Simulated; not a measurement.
# CdMo: what a guessed cell relaxes into

The task: take a trial cell of CdMo to zero force and stress, then test the end with a random kick.

Program: an electronic-structure code. Level of theory: DFT PBE, scalar-relativistic, plane waves, PAW. These are calculated values, not measurements.

**1. The starting structure**

The structure is cubic, space group Pm-3m (No. 221). The conventional cell has a = 3.812 Å, b = 3.812 Å, c = 3.812 Å, α = 90.00°, β = 90.00°, γ = 90.00°. Around Cd (site symmetry m-3m) lie 8 Mo at 3.30 Å. Mo (site symmetry m-3m) is surrounded by 8 Cd at 3.30 Å.

As a file:

```cif
data_structure
_symmetry_space_group_name_H-M 'Pm-3m'
_symmetry_Int_Tables_number 221
_cell_length_a 3.8123
_cell_length_b 3.8123
_cell_length_c 3.8123
_cell_angle_alpha 90.000
_cell_angle_beta 90.000
_cell_angle_gamma 90.000
_cell_volume 55.41
loop_
_atom_site_label
_atom_site_type_symbol
_atom_site_symmetry_multiplicity
_atom_site_Wyckoff_symbol
_atom_site_fract_x
_atom_site_fract_y
_atom_site_fract_z
_atom_site_occupancy
Cd1 Cd 1 b 0.50000 0.50000 0.50000 1
Mo1 Mo 1 a 0.00000 0.00000 0.00000 1
```

The cell is invented: ordered superstructure of bcc (Pm-3m, No. 221). The dimensions are guesses.

**2. A first look at the guess**

Input file input.yaml:

```yaml
crystal:
  lattice:
    - [3.81228764, 0.0, 0.0]
    - [0.0, 3.81228764, 0.0]
    - [0.0, 0.0, 3.81228764]
  atoms:
    - { symbol: Cd, position: [0.5, 0.5, 0.5] }
    - { symbol: Mo, position: [0.0, 0.0, 0.0] }
basis:
  ecutwfc: 420
kpoints:
  mp_grid: { grid: [4, 4, 4] }
hamiltonian:
  xc: pbe
scf:
  occupations: { method: gaussian, width: 0.1 }
  lower_state_search: "off"
output:
  forces: true
  stress: true
  eigenvalues: true
```

Launch:

```
$ dft run input.yaml --threads 1 --pin off --max-ram 2048MiB --backend cpu --events-out ev --progress --plain --runs-dir out
```

The log of the run, cut to the lines that bear on the results:

```text
[...]
SCF converged after 7 iterations
Free energy (F): -13206.597812 eV
[...]
E sigma→0 (E₀):  -13206.574762 eV
Entropy (-TS):   -0.046099 eV (-23.050 meV/atom)
Fermi energy:    10.003763 eV
[...]
--- Forces (eV/Å), atoms counted from 1 ---
  atom   1  Cd     0.00000000     0.00000000     0.00000000
  atom   2  Mo    -0.00000000     0.00000000     0.00000000
[...]
--- Stress (GPa, compression-positive) ---
      -20.570507       0.000000       0.000000
        0.000000     -20.570507       0.000000
        0.000000       0.000000     -20.570507
  P = ⅓ Tr σ = -20.5705 GPa (-205.705 kbar)
--- Band table (eV; the first three rows and the last of 10) ---
  k-point 0: bands = ["-91.9630", "-53.0086", "-53.0086", "-53.0086", "-51.0453", "-25.0519", "-25.0519", "-25.0519", "2.0339", "2.0339", "2.2559", "2.2559", "2.2559", "4.1331", "9.1272", "9.1272", "10.6298", "10.6298", "10.6298", "14.7297", "14.7297"]
[...]
```

Run time: 0.85 s. Hardware: 1 thread of Arm Neoverse V2, shared host; peak memory 0.28 GiB.

Read-out: pressure -20.6 GPa, largest force 0.00 eV/Å, gap on this mesh none (metal). A cheap, loose relaxation comes first.

**3. Rough relaxation on the coarse mesh**

Edit input.yaml of step 2 so:

```diff
@@ -21 +21,6 @@
   eigenvalues: true
+relax:
+  adjacent_minimum: "off"
+  f_tol: 0.04
+  max_steps: 70
+  cell: { stress_tol: 0.4 }
```

Launch:

```
$ dft run input.yaml --threads 1 --pin off --max-ram 2048MiB --backend cpu --events-out ev --progress --plain --runs-dir out
```

The log of the run:

```text
Warning: RAYON_NUM_THREADS=1 ignored (pool sized by the plan → 1); use --threads N
Engine: dft, aarch64-unknown-linux-gnu
Pseudopotentials: kind: paw
Pseudopotential: Cd, paw, valence charge 20, recommended cutoff 420 eV (normal), Cd.paw
Pseudopotential: Mo, paw, valence charge 14, recommended cutoff 420 eV (normal), Mo.paw
Functional definition: PBE
  parameter kappa = 0.804
  parameter beta = 0.06672455060314922
  exchange = pbe_x(kappa = kappa, mu = beta*pi^2/3)
  correlation = pbe_c(beta = beta)
Crystal: 2 atoms, lattice volume = 55.406 Å³
Basis set: ecut = 420 eV, 1045 PW (Γ), exchange–correlation on 54×54×54 points (8 copies of the dense FFT grid, shifted against one another)
Bands: 21, of which v1, the nominal top of the filled ones, is band 17 counted from 1 (16 counted from 0)
Symmetry: 48 space group operations
Space group: Pm-3m (ITA 221), of the structure as read, at distance tolerance 3.8e-5 Å
k-points: 10 of 64
Non-local potential: Cd, projectors of the file, l = 0: 3, l = 1: 2, l = 2: 2, l = 3: 1
Non-local potential: Mo, projectors of the file, l = 0: 3, l = 1: 2, l = 2: 2, l = 3: 1
PAW form: soft (Blöchl's): semilocal exchange-correlation on the pseudo side does not see the compensation charge
PAW one-centre angular grid: Cd, 590 points (default); XC on 64 Gauss nodes
PAW one-centre angular grid: Mo, 590 points (default); XC on 64 Gauss nodes
Initial density: superposition of atomic densities (neutral atoms: chi_scale 0, normalization atom), corrected by the library's trained network
Initial wavefunctions: pseudopotential atomic-orbital guess
Functional: x = pbe(κ = 0.804, μ = 0.2195149727645171), c = pbe(β = 0.06672455060314922)
SCF iter   1: F=—  HF=-13206.598388 eV  |F-HF|=—  |Δ(HF+E_count)|=         —  Δρ=8.00e-3  dr2=2.01e-2  ethr=1.77e-3  ⟨swp⟩=5.4  Hψ=826  notcnv=0
preconditioner: auto → Kerker (q_TF=auto, 2.515 Å⁻¹)  [metal: Δε(μ)=0.021 eV  Ē_g=6.815 eV  σ=0.100 eV  W_gap=0.12  n_scr=18 (ndim 8)  ℏωp=21.2 eV  f_vac=0.000  D(μ)=9.11/eV (n_scr^D=146)]
SCF iter   2: F=—  HF=-13206.597891 eV  |F-HF|=—  |Δ(HF+E_count)|=   4.96e-4  Δρ=4.38e-3  dr2=5.75e-3  ethr=5.91e-5  ⟨swp⟩=1.0  Hψ=290  notcnv=0
SCF iter   3: F=—  HF=-13206.597811 eV  |F-HF|=—  |Δ(HF+E_count)|=   8.04e-5  Δρ=6.00e-4  dr2=1.96e-4  ethr=1.69e-5  ⟨swp⟩=1.3  Hψ=213  notcnv=0
SCF iter   4: F=—  HF=-13206.597846 eV  |F-HF|=—  |Δ(HF+E_count)|=   3.46e-5  Δρ=1.63e-4  dr2=1.52e-5  ethr=5.75e-7  ⟨swp⟩=2.1  Hψ=264  notcnv=0
SCF iter   5: F=—  HF=-13206.597812 eV  |F-HF|=—  |Δ(HF+E_count)|=   3.36e-5  Δρ=6.58e-5  dr2=1.43e-6  ethr=4.46e-8  ⟨swp⟩=2.6  Hψ=374  notcnv=0
SCF iter   6: F=—  HF=-13206.597812 eV  |F-HF|=—  |Δ(HF+E_count)|=   1.10e-7  Δρ=1.47e-5  dr2=1.26e-7  ethr=4.21e-9  ⟨swp⟩=2.2  Hψ=330  notcnv=0
SCF iter   7: F=-13206.597812 eV  HF=-13206.597812 eV  |F-HF|=1.49e-9  |Δ(HF+E_count)|=   4.02e-9  Δρ=3.69e-6  dr2=5.41e-9  ethr=2.94e-10  ⟨swp⟩=4.6  Hψ=675  notcnv=0
SCF 1 converged in 7 iterations: F = -13206.597812 eV  dr2 = 5.41e-9
relax step   1: F+E_penalty+E_count = -13206.59781203 eV  Δ(F+E_penalty+E_count) = +0.000e0 eV  max|allowed force component| = 4.211e-29 eV/Å  Δτ_max = 0.0000 Å  P = -20.571 GPa  Ω = 55.406 Å³  (7 SCF iters, dr2 threshold 1.00e-7 eV, accepted)
Crystal: 2 atoms, lattice volume = 47.692 Å³
Basis set: ecut = 420 eV, 925 PW (Γ), exchange–correlation on 54×54×54 points (8 copies of the dense FFT grid, shifted against one another)
Initial density: handed on by an earlier stage of this run
Initial wavefunctions: those handed on with the density
iter 1 solved again at ethr=7.69e-4 eV; its pass at ethr=3.10e-3 eV (dr2=2.61e-1 eV) is discarded
SCF iter   1: F=—  HF=-13207.648692 eV  |F-HF|=—  |Δ(HF+E_count)|=         —  Δρ=1.70e-2  dr2=2.64e-1  ethr=7.69e-4  ⟨swp⟩=1.0  Hψ=1076  notcnv=0
preconditioner: auto → Kerker (q_TF=auto, 2.579 Å⁻¹)  [metal: Δε(μ)=0.115 eV  Ē_g=7.457 eV  σ=0.100 eV  W_gap=0.48  n_scr=18 (ndim 8)  ℏωp=22.8 eV  f_vac=0.000  D(μ)=6.39/eV (n_scr^D=92)]
SCF iter   2: F=—  HF=-13207.595303 eV  |F-HF|=—  |Δ(HF+E_count)|=   5.34e-2  Δρ=5.87e-3  dr2=2.34e-2  ethr=7.69e-4  ⟨swp⟩=2.0  Hψ=272  notcnv=0
SCF iter   3: F=—  HF=-13207.592375 eV  |F-HF|=—  |Δ(HF+E_count)|=   2.93e-3  Δρ=2.35e-3  dr2=1.68e-3  ethr=6.87e-5  ⟨swp⟩=1.3  Hψ=276  notcnv=0
SCF iter   4: F=—  HF=-13207.592768 eV  |F-HF|=—  |Δ(HF+E_count)|=   3.94e-4  Δρ=1.49e-3  dr2=2.14e-3  ethr=4.93e-6  ⟨swp⟩=2.1  Hψ=335  notcnv=0
SCF iter   5: F=—  HF=-13207.592564 eV  |F-HF|=—  |Δ(HF+E_count)|=   2.04e-4  Δρ=7.37e-4  dr2=4.97e-4  ethr=4.93e-6  ⟨swp⟩=2.0  Hψ=249  notcnv=0
SCF iter   6: F=—  HF=-13207.592494 eV  |F-HF|=—  |Δ(HF+E_count)|=   6.99e-5  Δρ=1.65e-4  dr2=1.92e-5  ethr=1.46e-6  ⟨swp⟩=1.8  Hψ=224  notcnv=0
SCF iter   7: F=—  HF=-13207.592472 eV  |F-HF|=—  |Δ(HF+E_count)|=   2.22e-5  Δρ=1.84e-5  dr2=1.43e-7  ethr=5.88e-10  ⟨swp⟩=3.9  Hψ=802  notcnv=0
SCF iter   8: F=-13207.592472 eV  HF=-13207.592472 eV  |F-HF|=4.56e-9  |Δ(HF+E_count)|=   4.77e-8  Δρ=6.05e-6  dr2=1.96e-8  ethr=4.19e-10  ⟨swp⟩=2.2  Hψ=634  notcnv=0
SCF 2 converged in 8 iterations: F = -13207.592472 eV  dr2 = 1.96e-8
relax step   2: F+E_penalty+E_count = -13207.59247208 eV  Δ(F+E_penalty+E_count) = -9.947e-1 eV  max|allowed force component| = 8.612e-30 eV/Å  Δτ_max = 0.0000 Å  P = -20.044 GPa  Ω = 47.692 Å³  energy of the carried Pulay correction = +1.797e-3 eV  (8 SCF iters, dr2 threshold 2.00e-7 eV, accepted)
Crystal: 2 atoms, lattice volume = 40.729 Å³
Basis set: ecut = 420 eV, 799 PW (Γ), exchange–correlation on 54×54×54 points (8 copies of the dense FFT grid, shifted against one another)
iter 1 solved again at ethr=3.10e-4 eV; its pass at ethr=3.10e-3 eV (dr2=1.06e-1 eV) is discarded
SCF iter   1: F=—  HF=-13208.384010 eV  |F-HF|=—  |Δ(HF+E_count)|=         —  Δρ=1.34e-2  dr2=1.07e-1  ethr=3.10e-4  ⟨swp⟩=1.0  Hψ=1086  notcnv=0
preconditioner: auto → Kerker (q_TF=auto, 2.647 Å⁻¹)  [metal: Δε(μ)=0.063 eV  Ē_g=8.066 eV  σ=0.100 eV  W_gap=0.33  n_scr=18 (ndim 8)  ℏωp=24.7 eV  f_vac=0.000  D(μ)=6.44/eV (n_scr^D=92)]
SCF iter   2: F=—  HF=-13208.360493 eV  |F-HF|=—  |Δ(HF+E_count)|=   2.35e-2  Δρ=6.00e-3  dr2=1.73e-2  ethr=3.10e-4  ⟨swp⟩=2.0  Hψ=267  notcnv=0
SCF iter   3: F=—  HF=-13208.357148 eV  |F-HF|=—  |Δ(HF+E_count)|=   3.35e-3  Δρ=1.86e-3  dr2=9.21e-4  ethr=5.09e-5  ⟨swp⟩=2.1  Hψ=256  notcnv=0
SCF iter   4: F=—  HF=-13208.357235 eV  |F-HF|=—  |Δ(HF+E_count)|=   8.68e-5  Δρ=2.96e-4  dr2=2.57e-5  ethr=2.71e-6  ⟨swp⟩=1.9  Hψ=326  notcnv=0
SCF iter   5: F=—  HF=-13208.357255 eV  |F-HF|=—  |Δ(HF+E_count)|=   2.03e-5  Δρ=1.24e-4  dr2=3.83e-6  ethr=7.57e-8  ⟨swp⟩=2.1  Hψ=348  notcnv=0
SCF iter   6: F=—  HF=-13208.357255 eV  |F-HF|=—  |Δ(HF+E_count)|=   6.61e-8  Δρ=2.81e-5  dr2=2.92e-7  ethr=1.13e-8  ⟨swp⟩=2.0  Hψ=367  notcnv=0
SCF iter   7: F=-13208.357255 eV  HF=-13208.357255 eV  |F-HF|=1.70e-9  |Δ(HF+E_count)|=   2.07e-8  Δρ=4.88e-6  dr2=6.51e-9  ethr=5.88e-10  ⟨swp⟩=5.4  Hψ=804  notcnv=0
SCF 3 converged in 7 iterations: F = -13208.357255 eV  dr2 = 6.51e-9
relax step   3: F+E_penalty+E_count = -13208.35725514 eV  Δ(F+E_penalty+E_count) = -7.648e-1 eV  max|allowed force component| = 9.072e-30 eV/Å  Δτ_max = 0.0000 Å  P = -13.500 GPa  Ω = 40.729 Å³  energy of the carried Pulay correction = +3.668e-3 eV  (7 SCF iters, dr2 threshold 2.00e-7 eV, accepted)
Crystal: 2 atoms, lattice volume = 34.479 Å³
Basis set: ecut = 420 eV, 691 PW (Γ), exchange–correlation on 54×54×54 points (8 copies of the dense FFT grid, shifted against one another)
iter 1 solved again at ethr=1.44e-4 eV; its pass at ethr=3.10e-3 eV (dr2=4.90e-2 eV) is discarded
SCF iter   1: F=—  HF=-13208.588883 eV  |F-HF|=—  |Δ(HF+E_count)|=         —  Δρ=1.23e-2  dr2=4.97e-2  ethr=1.44e-4  ⟨swp⟩=1.0  Hψ=1099  notcnv=0
preconditioner: auto → none  [metal: Δε(μ)=0.034 eV  Ē_g=8.953 eV  σ=0.100 eV  W_gap=0.19  n_scr=6 (ndim 8)  ℏωp=26.8 eV  f_vac=0.000  D(μ)=6.82/eV (n_scr^D=122)]
SCF iter   2: F=—  HF=-13208.575564 eV  |F-HF|=—  |Δ(HF+E_count)|=   1.33e-2  Δρ=4.48e-3  dr2=4.67e-3  ethr=1.44e-4  ⟨swp⟩=2.0  Hψ=330  notcnv=0
SCF iter   3: F=—  HF=-13208.574805 eV  |F-HF|=—  |Δ(HF+E_count)|=   7.59e-4  Δρ=1.69e-3  dr2=5.72e-4  ethr=1.37e-5  ⟨swp⟩=2.0  Hψ=325  notcnv=0
SCF iter   4: F=—  HF=-13208.574769 eV  |F-HF|=—  |Δ(HF+E_count)|=   3.64e-5  Δρ=2.46e-4  dr2=1.12e-5  ethr=1.68e-6  ⟨swp⟩=2.7  Hψ=300  notcnv=0
SCF iter   5: F=—  HF=-13208.574774 eV  |F-HF|=—  |Δ(HF+E_count)|=   5.24e-6  Δρ=5.63e-5  dr2=2.45e-7  ethr=3.28e-8  ⟨swp⟩=2.2  Hψ=292  notcnv=0
SCF iter   6: F=-13208.574774 eV  HF=-13208.574774 eV  |F-HF|=2.18e-11  |Δ(HF+E_count)|=   1.63e-7  Δρ=2.04e-6  dr2=5.74e-10  ethr=5.88e-10  ⟨swp⟩=5.2  Hψ=851  notcnv=0
SCF 4 converged in 6 iterations: F = -13208.574774 eV  dr2 = 5.74e-10
relax step   4: F+E_penalty+E_count = -13208.57477398 eV  Δ(F+E_penalty+E_count) = -2.175e-1 eV  max|allowed force component| = 1.256e-29 eV/Å  Δτ_max = 0.0000 Å  P = +5.720 GPa  Ω = 34.479 Å³  energy of the carried Pulay correction = +5.593e-3 eV  (6 SCF iters, dr2 threshold 2.00e-7 eV, accepted)
Crystal: 2 atoms, lattice volume = 35.807 Å³
Basis set: ecut = 420 eV, 739 PW (Γ), exchange–correlation on 54×54×54 points (8 copies of the dense FFT grid, shifted against one another)
iter 1 solved again at ethr=7.85e-6 eV; its pass at ethr=3.10e-3 eV (dr2=2.67e-3 eV) is discarded
SCF iter   1: F=—  HF=-13208.597250 eV  |F-HF|=—  |Δ(HF+E_count)|=         —  Δρ=2.91e-3  dr2=2.78e-3  ethr=7.85e-6  ⟨swp⟩=1.0  Hψ=1076  notcnv=0
preconditioner: auto → Kerker (q_TF=auto, 2.705 Å⁻¹)  [metal: Δε(μ)=0.019 eV  Ē_g=8.769 eV  σ=0.100 eV  W_gap=0.11  n_scr=18 (ndim 8)  ℏωp=26.3 eV  f_vac=0.000  D(μ)=6.84/eV (n_scr^D=122)]
SCF iter   2: F=—  HF=-13208.596634 eV  |F-HF|=—  |Δ(HF+E_count)|=   6.15e-4  Δρ=1.44e-3  dr2=6.58e-4  ethr=7.85e-6  ⟨swp⟩=2.1  Hψ=258  notcnv=0
SCF iter   3: F=—  HF=-13208.596495 eV  |F-HF|=—  |Δ(HF+E_count)|=   1.39e-4  Δρ=4.20e-4  dr2=4.91e-5  ethr=1.94e-6  ⟨swp⟩=2.2  Hψ=280  notcnv=0
SCF iter   4: F=—  HF=-13208.596486 eV  |F-HF|=—  |Δ(HF+E_count)|=   9.68e-6  Δρ=1.11e-4  dr2=2.71e-6  ethr=1.44e-7  ⟨swp⟩=2.0  Hψ=259  notcnv=0
SCF iter   5: F=-13208.596486 eV  HF=-13208.596486 eV  |F-HF|=1.52e-8  |Δ(HF+E_count)|=   1.40e-7  Δρ=2.17e-5  dr2=1.01e-7  ethr=5.88e-10  ⟨swp⟩=2.4  Hψ=821  notcnv=0
SCF 5 converged in 5 iterations: F = -13208.596486 eV  dr2 = 1.01e-7
relax step   5: F+E_penalty+E_count = -13208.59648574 eV  Δ(F+E_penalty+E_count) = -2.171e-2 eV  max|allowed force component| = 3.360e-29 eV/Å  Δτ_max = 0.0000 Å  P = -0.164 GPa  Ω = 35.807 Å³  energy of the carried Pulay correction = +5.162e-3 eV  (5 SCF iters, dr2 threshold 2.00e-7 eV, accepted)
Basis set: ecut = 420 eV, 739 PW (Γ), exchange–correlation on 48×48×48 points (8 copies of the dense FFT grid, shifted against one another)
Initial wavefunctions: pseudopotential atomic-orbital guess (no wavefunctions were taken with the density)
iter 1 solved again at ethr=5.06e-8 eV; its pass at ethr=3.10e-3 eV (dr2=1.72e-5 eV) is discarded
SCF iter   1: F=—  HF=-13208.593722 eV  |F-HF|=—  |Δ(HF+E_count)|=         —  Δρ=5.99e-4  dr2=1.81e-5  ethr=5.06e-8  ⟨swp⟩=3.0  Hψ=1385  notcnv=0
preconditioner: auto → Kerker (q_TF=auto, 2.705 Å⁻¹)  [metal: Δε(μ)=0.021 eV  Ē_g=8.749 eV  σ=0.100 eV  W_gap=0.12  n_scr=18 (ndim 8)  ℏωp=26.3 eV  f_vac=0.000  D(μ)=6.85/eV (n_scr^D=122)]
SCF iter   2: F=—  HF=-13208.593749 eV  |F-HF|=—  |Δ(HF+E_count)|=   2.75e-5  Δρ=3.05e-4  dr2=5.39e-6  ethr=5.06e-8  ⟨swp⟩=2.0  Hψ=330  notcnv=0
SCF iter   3: F=—  HF=-13208.593756 eV  |F-HF|=—  |Δ(HF+E_count)|=   7.33e-6  Δρ=6.82e-5  dr2=3.01e-7  ethr=1.58e-8  ⟨swp⟩=2.9  Hψ=348  notcnv=0
SCF iter   4: F=—  HF=-13208.593755 eV  |F-HF|=—  |Δ(HF+E_count)|=   1.32e-6  Δρ=6.79e-6  dr2=4.61e-9  ethr=8.86e-10  ⟨swp⟩=2.1  Hψ=283  notcnv=0
SCF iter   5: F=-13208.593755 eV  HF=-13208.593755 eV  |F-HF|=2.55e-11  |Δ(HF+E_count)|=   5.39e-9  Δρ=1.05e-6  dr2=1.53e-10  ethr=3.76e-12  ⟨swp⟩=4.0  Hψ=676  notcnv=0
SCF 6 converged in 5 iterations: F = -13208.593755 eV  dr2 = 1.53e-10
relax step   6: F+E_penalty+E_count = -13208.59375507 eV  Δ(F+E_penalty+E_count) = +2.731e-3 eV  max|allowed force component| = 3.425e-29 eV/Å  Δτ_max = 0.0000 Å  P = -0.207 GPa  Ω = 35.807 Å³  stress off target by 2.07e-1 GPa  SCF on the basis re-selected at this cell (its energy is not comparable with the rows above)  (5 SCF iters)
basis re-selected at this cell: Δ(F+E_penalty+E_count) = +2.731e-3 eV, ΔP = -0.043 GPa vs the last step (what re-selecting the basis moved, of the pressure what is left beyond the Pulay correction that the steps carried, after the strain that the cell walked since its last selection, with what the two solves' SCF thresholds leave and, on support functions, any second-order correction that the steps lacked; it is no measure of the basis error at this ecutwfc). The dense FFT grid was sized anew with the basis: this SCF ran on 24×24×24 points, the steps before it on 27×27×27, so part of this shift can come from that change (see relax.cell in the input reference). This SCF's stress stands 2.07e-1 GPa from its target on what of the cell is left free (relax.cell.stress_tol is 4.00e-1 GPa) and its largest allowed force component is 3.42e-29 eV/Å (relax.f_tol is 4.00e-2 eV/Å): within both
SCF converged after 5 iterations
Free energy (F): -13208.593755 eV
Harris-Foulkes:  -13208.593755 eV  (|F-HF|=2.55e-11)
Internal energy: -13208.559492 eV  (E = F + TS)
E sigma→0 (E₀):  -13208.576624 eV
Entropy (-TS):   -0.034263 eV (-17.131 meV/atom)
Fermi energy:    17.628392 eV
--- Per-component energies (eV) ---
  E_band       = -419.306097
  E_kinetic    = 943.754081
  E_local      = -3612.681568  (includes V_loc(G=0)·N_el)
  E_nonlocal   = 174.737776
  E_hartree    = 1601.987159
  E_xc         = -360.155104
  E_vxc        = -450.627697  (∫ρ·V_xc dr)
  E_paw        = -7281.323233  (= ΣΔE_a)
  E_vpaw       = -678.462668  (= ΣTr[D̂ρ^β])
  E_aug_tail   = 0.000056  (compensation charges beyond the density's cutoff)
  E_ewald      = -4674.878658
  E_smearing   = -0.034263  (= −TS)
  E_closure    = 0.000000  (closes the sum)
  Σ components = -13208.593755   (vs F -13208.593755, Δ=0.00e0)
--- Forces (eV/Å), atoms counted from 1 ---
  atom   1  Cd     0.00000000    -0.00000000     0.00000000
  atom   2  Mo    -0.00000000    -0.00000000     0.00000000
  max |Σ_I F_I| component: 6.61e-29 eV/Å
--- Stress (GPa, compression-positive) ---
       -0.206596      -0.000000       0.000000
       -0.000000      -0.206596      -0.000000
        0.000000      -0.000000      -0.206596
  P = ⅓ Tr σ = -0.2066 GPa (-2.066 kbar)
--- Band table (eV; the first three rows and the last of 10) ---
  k-point 0: bands = ["-84.7660", "-45.8006", "-45.8006", "-45.8006", "-43.2673", "-17.2555", "-17.2555", "-17.2555", "8.6700", "8.6700", "9.4199", "9.4199", "9.4199", "9.5318", "16.1368", "16.1368", "18.9220", "18.9220", "18.9220", "23.8551", "23.8551"]
  k-point 1: bands = ["-84.7658", "-45.8062", "-45.8002", "-45.8002", "-43.2606", "-17.3382", "-17.2499", "-17.2499", "8.7855", "8.9746", "9.3505", "9.3505", "9.4701", "10.6027", "15.9874", "16.0789", "17.7849", "17.7849", "18.7995", "21.0635", "26.2481"]
  k-point 2: bands = ["-84.7656", "-45.8118", "-45.7998", "-45.7998", "-43.2540", "-17.4199", "-17.2443", "-17.2443", "8.9070", "9.2631", "9.2837", "9.2837", "9.5212", "13.2246", "13.7820", "15.8287", "17.0150", "17.0150", "18.6766", "20.3195", "28.8178"]
  k-point 9: bands = ["-84.7649", "-45.8085", "-45.8085", "-45.8085", "-43.2349", "-17.3842", "-17.3842", "-17.3842", "8.9726", "8.9726", "8.9726", "9.8993", "9.8993", "14.5711", "14.5711", "14.5711", "19.8288", "19.8288", "20.3180", "23.6573", "23.6573"]
--- Relaxed structure (5 steps of the walk, 5 accepted, 1 SCFs on fresh bases) ---
  F+E_penalty+E_count = -13208.59375507 eV   max|allowed force component| = 3.425e-29 eV/Å   (the final SCF, on the basis selected at the relaxed cell)
  cell:  # Å, volume = 35.8067 Å³
    - [3.2960079917552894, -3.4666602313866255e-33, -1.283953296258157e-34]
    - [-5.5209855053996773e-33, 3.2960079917552894, -2.5679065925163148e-34]
    - [-1.283953296258157e-34, -2.5679065925163148e-34, 3.2960079917552894]
  atoms:
    - { symbol: Cd, position: [0.49999999999999994, 0.49999999999999994, 0.49999999999999994] }
    - { symbol: Mo, position: [-9.472314228860535e-36, 3.157438076335345e-36, -4.977566882754567e-47] }
```

It took 5.2 s on 1 thread of Arm Neoverse V2, shared host; peak memory 0.3 GiB.

Step by step:

| step | E - E(step 1) (eV/cell) | largest force component (eV/Å) | pressure (GPa) | volume (Å³) |
| --- | --- | --- | --- | --- |
| 1 | 0.0000 | 0.0000 | -20.57 | 55.41 |
| 2 | -0.9947 | 0.0000 | -20.04 | 47.69 |
| 3 | -1.7594 | 0.0000 | -13.50 | 40.73 |
| 4 | -1.9770 | 0.0000 | 5.72 | 34.48 |
| 5 | -1.9987 | 0.0000 | -0.16 | 35.81 |
| 6 | -1.9959 | 0.0000 | -0.21 | 35.81 |

Step 1 is the start. Step 6 repeats the geometry before it on a plane-wave basis chosen anew for that cell, so its energy need not be comparable with the rows above.

|  | before | after | change |
| --- | --- | --- | --- |
| a (Å) | 3.812 | 3.296 | -13.5 % |
| b (Å) | 3.812 | 3.296 | -13.5 % |
| c (Å) | 3.812 | 3.296 | -13.5 % |
| volume (Å³/atom) | 27.70 | 17.90 | -35.4 % |
| shortest distance (Å) | 3.302 | 2.854 | -13.5 % |
| space group (0.01 Å) | Pm-3m | Pm-3m | same |

The run keeps the 48 symmetry operations of the start, so it could not have lowered the symmetry.

**4. Coarse relaxation, continued**

The end of the coarse run is made exact in the group found at a tolerance of 0.06 Å and reduced to its primitive cell.

Edit input.yaml of step 3 so:

```diff
@@ -2,5 +2,5 @@
   lattice:
-    - [3.81228764, 0.0, 0.0]
-    - [0.0, 3.81228764, 0.0]
-    - [0.0, 0.0, 3.81228764]
+    - [3.2960079918, 0.0, 0.0]
+    - [0.0, 3.2960079918, 0.0]
+    - [0.0, 0.0, 3.2960079918]
   atoms:
@@ -11,3 +11,3 @@
 kpoints:
-  mp_grid: { grid: [4, 4, 4] }
+  mp_grid: { grid: [6, 6, 6] }
 hamiltonian:
```

Launch:

```
$ dft run input.yaml --threads 1 --pin off --max-ram 2048MiB --backend cpu --events-out ev --progress --plain --runs-dir out
```

The log of the run, cut to the lines that bear on the results:

```text
[...]
relax step   4: F+E_penalty+E_count = -13208.80875572 eV  Δ(F+E_penalty+E_count) = +1.547e-4 eV  max|allowed force component| = 6.837e-30 eV/Å  Δτ_max = 0.0000 Å  P = -0.085 GPa  Ω = 35.389 Å³  stress off target by 8.49e-2 GPa  SCF on the basis re-selected at this cell (its energy is not [...]
SCF converged after 3 iterations
Free energy (F): -13208.808756 eV
[...]
E sigma→0 (E₀):  -13208.804211 eV
[...]
  cell:  # Å, volume = 35.3892 Å³
    - [3.2831460075633045, -1.9259299443872356e-34, -6.419766481290786e-35]
    - [-3.209883240645393e-34, 3.2831460075633045, 0.0]
    - [-3.209883240645393e-35, 4.814824860968089e-35, 3.2831460075633045]
  atoms:
    - { symbol: Cd, position: [0.5, 0.5, 0.5] }
    - { symbol: Mo, position: [-5.668669363306759e-46, 4.871512734091746e-47, 5.314377528100086e-47] }
```

Wall time 3.8 s (1 thread of Arm Neoverse V2, shared host); peak memory 0.3 GiB.

[end of part 1 of 2]
